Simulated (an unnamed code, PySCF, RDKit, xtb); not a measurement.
# CH3BrClSi+: from the formula to a structure

Task: start from the formula CH3BrClSi+ (charge +1), draw up candidate structures, narrow them down in stages, and characterise the one that lies lowest at 298.15 K.

The funnel: GFN2-xTB relaxations, single points with a density functional, relaxations at B3LYP-D3(BJ)/def2-SVP, harmonic vibrations, and a last energy at a higher level. All values are calculated.

9 further runs of the same task are left out: 9 set aside as unsound or not needed.

**1. Candidates**

A program enumerates the bonding patterns with one Lewis structure each (two rings at most, one unusual centre or charged pair), with their diastereomers. O–O, O–halogen and N–halogen bonds and N–N–N chains are not drawn. That gives 8 candidates.

| label | SMILES | spin |
| --- | --- | --- |
| c006 | [SiH3][C+](Cl)Br | singlet |
| c322 | Cl[SiH+]CBr | singlet |
| c363 | [CH2+][Si@H](Cl)Br | singlet |
| c500 | C[Si+](Cl)Br | singlet |
| c707 | ClC[SiH+]Br | singlet |
| c722 | Cl[SiH2][CH+]Br | singlet |
| c831 | Cl[CH+][SiH2]Br | singlet |
| c849 | [SiH2+][C@H](Cl)Br | singlet |

Candidates are built by distance geometry, with a force field where one applies, in up to four conformers (letters a to d). 6 starts with atoms placed at random are added, to find patterns that the rules miss.

**Question.** With final energies at CCSD(T)/def2-SVP + MP2/def2-TZVPP - MP2/def2-SVP, which structure will this search put lowest in free energy, and by what margin?

| quantity | value |
| --- | --- |
| lowest structure found | C[Si+](Cl)Br, singlet, C1 |
| next finalist | Cl[Si@H]1C[Br+]1, singlet, 32.8 kcal/mol higher in G |
| share at equilibrium, among the finalists | 100.0 % |
| harmonic wavenumbers, lowest and highest (B3LYP-D3(BJ)/def2-SVP) | 27 and 3160 cm⁻¹ |
| rotational constants, same geometry | 0.1381, 0.04984, 0.03688 cm⁻¹ |
| HOMO energy (PBE0/def2-TZVPD) | -14.44 eV |
| LUMO energy (PBE0/def2-TZVPD) | -8.05 eV |
| HOMO–LUMO gap (PBE0/def2-TZVPD) | 6.39 eV |
| lowest excitation (TD-PBE0/def2-SVPD) | 4.81 eV (f = 0.000) |
| strongest of the states computed, same level | 7.08 eV (f = 0.082) |
| lowest triplet excitation, same level, Tamm-Dancoff | 4.63 eV |
| vertical ionisation energy | 16.67 eV |
| vertical recombination energy (electron added) | 6.25 eV |
| vertical triplet less singlet | +4.82 eV |

The lowest structure found is `C[Si+](Cl)Br`. The margin of 32.8 kcal/mol over the next finalist is beyond the usual error of the last level; it says nothing of structures that weren't ranked. B3LYP-D3(BJ)/def2-SVP, HF/def2-SVP and MP2/def2-SVP already put its bonding pattern lowest among the structures in one piece. The search is not exhaustive (a finite list of starts, one conformer a finalist), so a lower isomer can't be ruled out. Patterns outside the rules of the enumeration were met only by chance.

One program was a development build of the unnamed code.
